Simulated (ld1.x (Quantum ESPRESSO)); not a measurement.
# Pm: generating and testing a PAW potential, part 2 of 2

Aim: build the potential from the settings below, then test how well it stands in for the atom: other configurations, scattering, ghost states and the plane-wave cutoff that it needs.

ld1.x (Quantum ESPRESSO) 7.5; PBE, scalar-relativistic. Step numbers count through all parts.

**3. Testing the new file in other configurations**

The input, Pm.test.in:

```
 &input
   title='Pm', zed=61., rel=1, dft='PBE', iswitch=2,
   config='[Xe] 4f4.5 5d0.5 6s2 6p0'
 /
 &test
   file_pseudo='Pm.UPF', nconf=8,
   configts(1)='4f4.5 5s2 5p6 5d0.5 6s2 6p0',
   configts(2)='4f5 5s2 5p6 5d0 6s2 6p0',
   configts(3)='4f5 5s2 5p6 5d0 6s1 6p0',
   configts(4)='4f5 5s2 5p6 5d0 6s0 6p0',
   configts(5)='4f5 5s2 5p6 5d0 6s1.5 6p0',
   configts(6)='4f5 5s2 5p6 5d1 6s1 6p0',
   configts(7)='4f3 5s2 5p6 5d0 6s0 6p0',
   configts(8)='4f5 5s2 5p5 5d0 6s2 6p0'
 /
```

Started as:

```sh
$ ld1.x < Pm.test.in > Pm.test.out
```

Pm.test.out, the pseudopotential blocks, each with the warnings that came before it:

```text
     ---------------------- Testing the pseudopotential ----------------------

     Pm
     scalar relativistic calculation

     atomic number is 61.00   valence charge is 15.00
     dft =SLA  PW   PBX  PBC   lsd =0 sic =0 latt =0  beta=0.20 tr2=1.0E-14
     mesh =1259 r(mesh) = 100.89962 xmin = -7.00 dx = 0.01250

     n l     nl             e AE (Ry)        e PS (Ry)    De AE-PS (Ry)
     4 3     4F   1( 4.50)       -0.34302       -0.34297       -0.00005
     1 0     5S   1( 2.00)       -3.19863       -3.19859       -0.00004
     2 1     5P   1( 6.00)       -1.76408       -1.76406       -0.00002
     3 2     5D   1( 0.50)       -0.17038       -0.17038       -0.00000
     2 0     6S   1( 2.00)       -0.27609       -0.27608       -0.00000
     3 1     6P   1( 0.00)       -0.09504       -0.09504       -0.00000

     eps = 1.1E-15  iter = 13

     Etot =  -20041.089481 Ry,  -10020.544740 Ha, -272672.913324 eV
     Etotps =  -568.796642 Ry,    -284.398321 Ha,   -7738.872566 eV

     Ekin =     263.017912 Ry,     131.508956 Ha,    3578.540991 eV
     Encl =    -496.458196 Ry,    -248.229098 Ha,   -6754.657859 eV
     Ehrt =     121.583640 Ry,      60.791820 Ha,    1654.229691 eV
     Ecxc =    -456.939998 Ry,    -228.469999 Ha,   -6216.985389 eV
     (Ecc =     -61.996529 Ry,     -30.998264 Ha,    -843.505743 eV)

     ---------------------- End of pseudopotential test ----------------------

     Warning: n=3, l=1 expected 1 nodes, found 2
     ---------------------- Testing the pseudopotential ----------------------

     Pm
     scalar relativistic calculation

     atomic number is 61.00   valence charge is 15.00
     dft =SLA  PW   PBX  PBC   lsd =0 sic =0 latt =0  beta=0.20 tr2=1.0E-14
     mesh =1259 r(mesh) = 100.89962 xmin = -7.00 dx = 0.01250

     n l     nl             e AE (Ry)        e PS (Ry)    De AE-PS (Ry)
     4 3     4F   1( 5.00)       -0.15819       -0.12996       -0.02822  !
     1 0     5S   1( 2.00)       -3.07751       -3.06660       -0.01091  !
     2 1     5P   1( 6.00)       -1.66629       -1.63584       -0.03045  !
     3 2     5D   1( 0.00)       -0.13249       -0.13198       -0.00052
     2 0     6S   1( 2.00)       -0.26032       -0.26095        0.00062
     3 1     6P   1( 0.00)       -0.08965       -0.08965        0.00000

     eps = 6.9E-15  iter = 24

     Etot =  -20041.139296 Ry,  -10020.569648 Ha, -272673.591102 eV
     Etotps =  -568.837032 Ry,    -284.418516 Ha,   -7739.422093 eV
     dEtot_ae =      -0.049816 Ry
     dEtot_ps =      -0.040389 Ry,   Delta E=      -0.009426 Ry

     Ekin =     266.806665 Ry,     133.403332 Ha,    3630.089607 eV
     Encl =    -501.980457 Ry,    -250.990228 Ha,   -6829.792051 eV
     Ehrt =     123.687784 Ry,      61.843892 Ha,    1682.858032 eV
     Ecxc =    -457.351024 Ry,    -228.675512 Ha,   -6222.577681 eV
     (Ecc =     -61.996529 Ry,     -30.998264 Ha,    -843.505743 eV)

     ---------------------- End of pseudopotential test ----------------------

     ---------------------- Testing the pseudopotential ----------------------

     Pm
     scalar relativistic calculation

     atomic number is 61.00   valence charge is 15.00
     dft =SLA  PW   PBX  PBC   lsd =0 sic =0 latt =0  beta=0.20 tr2=1.0E-14
     mesh =1259 r(mesh) = 100.89962 xmin = -7.00 dx = 0.01250

     n l     nl             e AE (Ry)        e PS (Ry)    De AE-PS (Ry)
     4 3     4F   1( 5.00)       -0.59916       -0.56664       -0.03252  !
     1 0     5S   1( 2.00)       -3.52342       -3.50954       -0.01389  !
     2 1     5P   1( 6.00)       -2.11112       -2.07428       -0.03684  !
     3 2     5D   1( 0.00)       -0.53395       -0.53155       -0.00240
     2 0     6S   1( 1.00)       -0.61079       -0.61026       -0.00053
     3 1     6P   1( 0.00)       -0.38764       -0.40246        0.01482  !

     eps = 9.2E-15  iter = 33

     Etot =  -20040.707645 Ry,  -10020.353822 Ha, -272667.718180 eV
     Etotps =  -568.405034 Ry,    -284.202517 Ha,   -7733.544466 eV
     dEtot_ae =       0.381836 Ry
     dEtot_ps =       0.391608 Ry,   Delta E=      -0.009772 Ry

     Ekin =     266.389051 Ry,     133.194525 Ha,    3624.407679 eV
     Encl =    -495.091195 Ry,    -247.545598 Ha,   -6736.058867 eV
     Ehrt =     117.381049 Ry,      58.690525 Ha,    1597.050533 eV
     Ecxc =    -457.083939 Ry,    -228.541970 Ha,   -6218.943812 eV
     (Ecc =     -61.996529 Ry,     -30.998264 Ha,    -843.505743 eV)

     ---------------------- End of pseudopotential test ----------------------

     ---------------------- Testing the pseudopotential ----------------------

     Pm
     scalar relativistic calculation

     atomic number is 61.00   valence charge is 15.00
     dft =SLA  PW   PBX  PBC   lsd =0 sic =0 latt =0  beta=0.20 tr2=1.0E-14
     mesh =1259 r(mesh) = 100.89962 xmin = -7.00 dx = 0.01250

     n l     nl             e AE (Ry)        e PS (Ry)    De AE-PS (Ry)
     4 3     4F   1( 5.00)       -1.11651       -1.08281       -0.03370  !
     1 0     5S   1( 2.00)       -4.04600       -4.03014       -0.01586  !
     2 1     5P   1( 6.00)       -2.62929       -2.58485       -0.04444  !
     3 2     5D   1( 0.00)       -0.99993       -0.99570       -0.00423
     2 0     6S   1( 0.00)       -0.99884       -0.99652       -0.00232
     3 1     6P   1( 0.00)       -0.71435       -0.73465        0.02029  !

     eps = 8.9E-15  iter = 32

     Etot =  -20039.903542 Ry,  -10019.951771 Ha, -272656.777801 eV
     Etotps =  -567.602276 Ry,    -283.801138 Ha,   -7722.622388 eV
     dEtot_ae =       1.185939 Ry
     dEtot_ps =       1.194366 Ry,   Delta E=      -0.008427 Ry

     Ekin =     265.078273 Ry,     132.539136 Ha,    3606.573630 eV
     Encl =    -486.318873 Ry,    -243.159437 Ha,   -6616.705350 eV
     Ehrt =     110.422292 Ry,      55.211146 Ha,    1502.371822 eV
     Ecxc =    -456.783968 Ry,    -228.391984 Ha,   -6214.862490 eV
     (Ecc =     -61.996529 Ry,     -30.998264 Ha,    -843.505743 eV)

     ---------------------- End of pseudopotential test ----------------------

     ---------------------- Testing the pseudopotential ----------------------

     Pm
     scalar relativistic calculation

     atomic number is 61.00   valence charge is 15.00
     dft =SLA  PW   PBX  PBC   lsd =0 sic =0 latt =0  beta=0.20 tr2=1.0E-14
     mesh =1259 r(mesh) = 100.89962 xmin = -7.00 dx = 0.01250

     n l     nl             e AE (Ry)        e PS (Ry)    De AE-PS (Ry)
     4 3     4F   1( 5.00)       -0.36809       -0.33749       -0.03060  !
     1 0     5S   1( 2.00)       -3.28977       -3.27730       -0.01247  !
     2 1     5P   1( 6.00)       -1.87832       -1.84485       -0.03347  !
     3 2     5D   1( 0.00)       -0.32406       -0.32267       -0.00140
     2 0     6S   1( 1.50)       -0.42999       -0.43017        0.00018
     3 1     6P   1( 0.00)       -0.23267       -0.24146        0.00880  !

     eps = 2.3E-15  iter = 30

     Etot =  -20040.967306 Ry,  -10020.483653 Ha, -272671.251051 eV
     Etotps =  -568.664749 Ry,    -284.332375 Ha,   -7737.078069 eV
     dEtot_ae =       0.122175 Ry
     dEtot_ps =       0.131893 Ry,   Delta E=      -0.009718 Ry

     Ekin =     266.681631 Ry,     133.340815 Ha,    3628.388432 eV
     Encl =    -498.760526 Ry,    -249.380263 Ha,   -6785.982660 eV
     Ehrt =     120.636679 Ry,      60.318339 Ha,    1641.345631 eV
     Ecxc =    -457.222533 Ry,    -228.611266 Ha,   -6220.829472 eV
     (Ecc =     -61.996529 Ry,     -30.998264 Ha,    -843.505743 eV)

     ---------------------- End of pseudopotential test ----------------------

     ---------------------- Testing the pseudopotential ----------------------

     Pm
     scalar relativistic calculation

     atomic number is 61.00   valence charge is 15.00
     dft =SLA  PW   PBX  PBC   lsd =0 sic =0 latt =0  beta=0.20 tr2=1.0E-14
     mesh =1259 r(mesh) = 100.89962 xmin = -7.00 dx = 0.01250

     n l     nl             e AE (Ry)        e PS (Ry)    De AE-PS (Ry)
     4 3     4F   1( 5.00)       -0.08121       -0.05593       -0.02528  !
     1 0     5S   1( 2.00)       -2.99314       -2.98419       -0.00895  !
     2 1     5P   1( 6.00)       -1.58756       -1.55198       -0.03558  !
     3 2     5D   1( 1.00)       -0.08851       -0.08959        0.00109
     2 0     6S   1( 1.00)       -0.23184       -0.23345        0.00161
     3 1     6P   1( 0.00)       -0.07681       -0.07681        0.00000

     eps = 2.6E-16  iter = 32

     Etot =  -20041.002962 Ry,  -10020.501481 Ha, -272671.736178 eV
     Etotps =  -568.699697 Ry,    -284.349849 Ha,   -7737.553558 eV
     dEtot_ae =       0.086519 Ry
     dEtot_ps =       0.096945 Ry,   Delta E=      -0.010427 Ry

     Ekin =     266.359088 Ry,     133.179544 Ha,    3624.000018 eV
     Encl =    -502.475917 Ry,    -251.237958 Ha,   -6836.533126 eV
     Ehrt =     124.832268 Ry,      62.416134 Ha,    1698.429532 eV
     Ecxc =    -457.415137 Ry,    -228.707568 Ha,   -6223.449981 eV
     (Ecc =     -61.996529 Ry,     -30.998264 Ha,    -843.505743 eV)

     ---------------------- End of pseudopotential test ----------------------
```

2 tests gave no usable energy difference (4f3 5s2 5p6 5d0 6s0 6p0; 4f5 5s2 5p5 5d0 6s2 6p0); the test run stopped with "negative rho".

Excitation and ionisation energies from 4f4.5 5s2 5p6 5d0.5 6s2 6p0, with the error of the potential. A star marks tests that logged a warning.

```csv
valence configuration,charge,ΔE all-electron (eV),error AE − PS (meV)
4f5 5s2 5p6 5d0 6s2 6p0 *,0,-0.678,-128
4f5 5s2 5p6 5d0 6s1 6p0,+1,5.195,-133
4f5 5s2 5p6 5d0 6s0 6p0,+2,16.136,-115
4f5 5s2 5p6 5d0 6s1.5 6p0,+0.5,1.662,-132
4f5 5s2 5p6 5d1 6s1 6p0,0,1.177,-142
```

**4. Logarithmic derivatives**

Taken from the files of the generation run. The phase is arctan(r·u′/u) with u = r·R, unwrapped, with energies in Ry. A pole is an energy at which the radial function vanishes at the test radius. The pseudo phase is shifted by a multiple of π to meet the all-electron one at the reference energy. Levels narrower than the energy grid can be missing from the poles. Left out: s, p, where the overlap operator is not positive , so their phases aren't trusted. The last column is the largest difference on the grid between −1 and +1 Ry.

| channel | radius (bohr) | reference (Ry) | poles AE | poles PS | window around the reference with phases within 0.05 rad (Ry) | largest difference near zero (rad) |
| --- | --- | --- | --- | --- | --- | --- |
| d | 3.10 | -0.17 | 0.52 | 0.52 | the whole range | 0.000 |
| f | 3.10 | -0.34 | -0.31, 3.07 | -0.31, 3.07 | the whole range | 0.000 |

Phases (rad) along the scan:

```
E (Ry)    f AE    f PS    d AE    d PS
 -5.00   1.434   1.434   1.424   1.424
 -4.48   1.427   1.427   1.415   1.415
 -3.96   1.419   1.419   1.404   1.404
 -3.44   1.409   1.409   1.391   1.391
 -2.92   1.398   1.398   1.374   1.374
 -2.40   1.383   1.383   1.350   1.350
 -1.88   1.364   1.364   1.314   1.314
 -1.36   1.337   1.337   1.252   1.252
 -0.84   1.289   1.289   1.098   1.098
 -0.32  -1.516  -1.516   0.127   0.127
  0.20  -1.925  -1.925  -1.406  -1.406
  0.72  -2.136  -2.136  -1.633  -1.633
  1.24  -2.898  -2.897  -1.755  -1.755
  1.76  -4.184  -4.183  -1.906  -1.906
  2.28  -4.535  -4.535  -2.285  -2.287
  2.80  -4.668  -4.668  -3.631  -3.641
  3.32  -4.750  -4.750  -4.337  -4.343
  3.84  -4.824  -4.824  -4.527  -4.532
  4.36  -4.924  -4.924  -4.614  -4.619
  4.88  -5.150  -5.150  -4.667  -4.673
```

**5. Plane-wave convergence, by spherical Bessel functions**

This step uses the generator's waves and projectors in a separate script. Basis: spherical Bessel functions vanishing at 20 bohr, q² up to the cutoff; potential fixed at the reference.

No cutoffs are read. The overlap operator is not positive in s, p (lowest eigenvalue -0.636), so the test is not defined there. The ghost test is not conclusive.

**6. Outcome**

This closing draws on all 2 parts.

| quantity | value |
| --- | --- |
| cutoffs | not determined |
| bound ghosts | not determined |
| largest test error (AE − PS) | -142 meV, for 4f5 5s2 5p6 5d1 6s1 6p0 (2 tests unsolved) |
| largest phase difference near zero energy, channels read | 0.000 rad |
| lowest eigenvalue of the overlap (Bessel basis) | -0.636 (p) |

What this shows: The overlap operator is not positive definite in s, p, so a plane-wave run would break down once the basis is large enough. By total energies transferability is poor: the largest error is 142 meV on 1.2 eV, for 4f5 5s2 5p6 5d1 6s1 6p0. The test run broke off, so later configurations gave nothing; the verdict rests on few tests. No cutoffs are read. Ghosts could not be judged. Near zero energy the phases of the channels with partial waves that could be evaluated agree within 0.001 rad. All of this concerns the isolated atom, not yet a solid.

The run behind this took 5.6 s of wall time on one thread of AMD EPYC 7R43. The machine was shared, so the time is rough.
